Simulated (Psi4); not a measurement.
**UPBE/STO-3G (sweep point 1) run of SiHClOF (SMILES O[Si](F)Cl)**

Aim: the vertical ionisation energy of SiHClOF at UPBE/STO-3G (sweep point 1), from 2 runs. 

Program for the calculation: Psi4 1.11.

### Step 1. The structure to begin with

The species is SiHClOF (5 atoms), meant as a doublet with charge 0. SMILES: `O[Si](F)Cl`. The coordinates come from a PBE0-D4/def2-TZVP relaxation. This is one conformer, not always the lowest.

Bond lengths: O1–Si2 1.630 Å, Si2–F3 1.596 Å, Si2–Cl4 2.040 Å, O1–H5 0.960 Å. Angles: O1–Si2–F3 109.7°, O1–Si2–Cl4 106.8°, F3–Si2–Cl4 108.8°, Si2–O1–H5 117.9°.

### Step 2. A single-point energy at UPBE/STO-3G (sweep point 1)

input.in reads:

```
memory 1600 MB

molecule mol {
  0 2
  O     -0.00661404     2.15674443    -0.02551130
  Si     0.14796556    -0.80634614     0.80445641
  F      1.85098674    -2.32833156    -1.16558307
  Cl    -3.44893915    -2.18773593     0.66745127
  H      1.55070926     3.02658536    -0.35867002
  units bohr
  symmetry c1
}

set {
  basis STO-3G
  reference uks
  puream true
  scf_type pk
  dft_radial_points 99
  dft_spherical_points 590
  maxiter 150
}

energy("pbe")
```

The run is started by

```console
$ psi4 -i input.in -o input.out -n 1
```

input.out, shortened:

```text
[...]
  Running in c1 symmetry.
[...]
  Nuclear repulsion =  217.611250544756160
[...]
  Multiplicity = 2
[...]
  Nalpha       = 25
  Nbeta        = 24
[...]
    Number of basis functions: 29
[...]
   @UKS iter   1:  -913.89262053942866   -7.76774e-01   1.06329e-02 ADIIS/DIIS
[...]
   @UKS iter   9:  -913.97688155056551   -1.10890e-09   2.78930e-07 DIIS
[...]
   @S^2 Observed:                7.506719937E-01
[...]
    Orbital Energies [Eh]
    ---------------------
    Alpha Occupied:
       1A    -99.511795     2A    -64.687287     3A    -23.930789
       4A    -18.492115     5A     -8.886817     6A     -6.737924
       7A     -6.723404     8A     -6.722962     9A     -4.896260
      10A     -3.260169    11A     -3.258166    12A     -3.252902
      13A     -0.993831    14A     -0.880198    15A     -0.664498
      16A     -0.444267    17A     -0.332787    18A     -0.281402
      19A     -0.244853    20A     -0.208528    21A     -0.183721
      22A     -0.177929    23A     -0.165793    24A     -0.148489
      25A     -0.054464
    Alpha Virtual:
[...]
  @UKS Final Energy:  -913.97688155056551
   => Energetics <=
    Nuclear Repulsion Energy =            217.6112505447561603
    One-Electron Energy =               -1704.6252981372963404
    Two-Electron Energy =                 641.3884673101547378
    DFT Exchange-Correlation Energy =     -68.3513012681800092
    Empirical Dispersion Energy =           0.0000000000000000
    VV10 Nonlocal Energy =                  0.0000000000000000
    Total Energy =                       -913.9768815505655084
[...]
 Multipole Moments:
 ------------------------------------------------------------------------------------
     Multipole            Electronic (a.u.)      Nuclear  (a.u.)        Total (a.u.)
 ------------------------------------------------------------------------------------
 L = 1.  Multiply by 2.5417464519 to convert [e a0] to [Debye]
 Dipole X            :          0.2308082            1.1356705            1.3664787
 Dipole Y            :         -2.6044317            3.2137269            0.6092951
 Dipole Z            :         -0.2334770            0.1995461           -0.0339310
 Magnitude           :                                                    1.4965480
[...]
```

It took 4.5 s on 1 thread of Intel Xeon 6975P-C (Granite Rapids), shared host; peak memory 0.38 GiB.

### Step 3. The singlet cation, same level

job.dat reads:

```
memory 1600 MB

molecule {
  1 1
  O     -0.00661404     2.15674443    -0.02551130
  Si     0.14796556    -0.80634614     0.80445641
  F      1.85098674    -2.32833156    -1.16558307
  Cl    -3.44893915    -2.18773593     0.66745127
  H      1.55070926     3.02658536    -0.35867002
  units au
  symmetry c1
}

set {
  puream true
  scf_type pk
  dft_radial_points 99
  dft_spherical_points 590
}

energy("pbe/STO-3G")
```

The run is started by

```console
$ psi4 job.dat job.out -n 1
```

job.out, shortened:

```text
[...]
  Running in c1 symmetry.
[...]
  Nuclear repulsion =  217.611250544756160
[...]
  Multiplicity = 1
[...]
  Nalpha       = 24
  Nbeta        = 24
[...]
    Number of basis functions: 29
[...]
   @RKS iter   1:  -913.59280270799843   -4.76956e-01   1.42090e-02 DIIS/ADIIS
[...]
   @RKS iter  10:  -913.76673075795213   -3.06795e-09   2.29499e-07 DIIS
[...]
    Orbital Energies [Eh]
    ---------------------
    Doubly Occupied:
       1A    -99.870500     2A    -65.087860     3A    -24.306386
       4A    -18.856769     5A     -9.228626     6A     -7.082636
       7A     -7.065506     8A     -7.063636     9A     -5.278234
      10A     -3.641652    11A     -3.640162    12A     -3.637591
      13A     -1.309732    14A     -1.187243    15A     -0.955178
      16A     -0.741867    17A     -0.634312    18A     -0.576137
      19A     -0.548387    20A     -0.511865    21A     -0.478316
      22A     -0.465430    23A     -0.459674    24A     -0.453275
[...]
  @RKS Final Energy:  -913.76673075795213
   => Energetics <=
    Nuclear Repulsion Energy =            217.6112505447561603
    One-Electron Energy =               -1688.5717333715606401
    Two-Electron Energy =                 624.9053514260452857
    DFT Exchange-Correlation Energy =     -67.7115993571929096
    Empirical Dispersion Energy =           0.0000000000000000
    VV10 Nonlocal Energy =                  0.0000000000000000
    Total Energy =                       -913.7667307579521321
[...]
 Multipole Moments:
 ------------------------------------------------------------------------------------
     Multipole            Electronic (a.u.)      Nuclear  (a.u.)        Total (a.u.)
 ------------------------------------------------------------------------------------
 L = 1.  Multiply by 2.5417464519 to convert [e a0] to [Debye]
 Dipole X            :          0.6761458            1.1356705            1.8118163
 Dipole Y            :         -2.2772400            3.2137269            0.9364869
 Dipole Z            :          0.1974259            0.1995461            0.3969719
 Magnitude           :                                                    2.0778048
[...]
```

Run time: 3.9 s. Hardware: 1 thread of Intel Xeon 6975P-C (Granite Rapids), shared host; peak memory 0.39 GiB.

### Step 4. Summary of results

At UPBE/STO-3G (sweep point 1):

| quantity | value |
| --- | --- |
| doublet SiHClOF: total energy | -913.97688 Eh |
| doublet SiHClOF: dipole moment | 3.80 D |
| doublet SiHClOF: HOMO energy (highest over α and β) | -1.48 eV |
| doublet SiHClOF: LUMO energy (lowest over α and β) | -0.33 eV |
| doublet SiHClOF: ⟨S²⟩ | 0.751 |
| singlet cation: total energy | -913.76673 Eh |
| singlet cation: HOMO energy | -12.33 eV |
| singlet cation: LUMO energy | -9.87 eV |
| singlet cation: HOMO–LUMO gap | 2.47 eV |
| vertical ionisation energy (to the singlet cation) | 5.718 eV |

In words: The vertical ionisation energy comes to 5.72 eV (132 kcal/mol). Only the singlet of the ionised species was computed; a triplet could lie lower. In a minimal basis such a difference can be off by several eV, whatever the method.
